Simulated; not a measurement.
PaBr4: equation of state with PBE

The system is PaBr4.

```
Pa Br
1.0
    -4.41304    4.41304    3.97663
     4.41304   -4.41304    3.97663
     4.41304    4.41304   -3.97663
Pa Br
2 8
Cartesian
  0.0000 0.0000 0.0000
  0.0000 4.4130 1.9883
  4.4130 -1.6549 3.3889
  4.4130 1.6549 3.3889
  1.6549 0.0000 5.3772
  2.7582 4.4130 1.4006
  4.4130 2.7582 -1.4006
  0.0000 1.6549 2.5761
  2.7582 0.0000 0.5877
  6.0679 0.0000 0.5877
```

The cell was built by a generator and needn't be a form met in nature.

```json
{
  "Program": "unnamed code",
  "Task": "equation of state",
  "Functional": "PBE",
  "Potentials or basis": "built-in PAW",
  "Cutoff": "420 eV",
  "Density cutoff": "1680 eV",
  "k mesh": "5 × 5 × 5",
  "Occupations": "fermi-dirac, width 0.05 eV",
  "Spin": "no spin polarisation"
}
```

```
Equilibrium volume                        : 32.01 Å³/atom
Bulk modulus at fixed shape and positions : 47 GPa
Pressure derivative of the bulk modulus   : 4.4
```

Energy against volume, from the lowest point:
| volume (Å³/atom) | energy (meV/atom) |
| --- | --- |
| 29.739 | 26.71 |
| 30.358 | 13.51 |
| 30.978 | 4.96 |
| 31.597 | 0.59 |
| 32.217 | 0.00 |
| 32.836 | 2.81 |

All runs of the series together: 44 s on 4 threads of Arm Neoverse V1 (shared host).

Caveat: the cell was scaled at fixed shape and fractional positions, which overstates the stiffness of a crystal with free parameters, most of all of layers and chains.
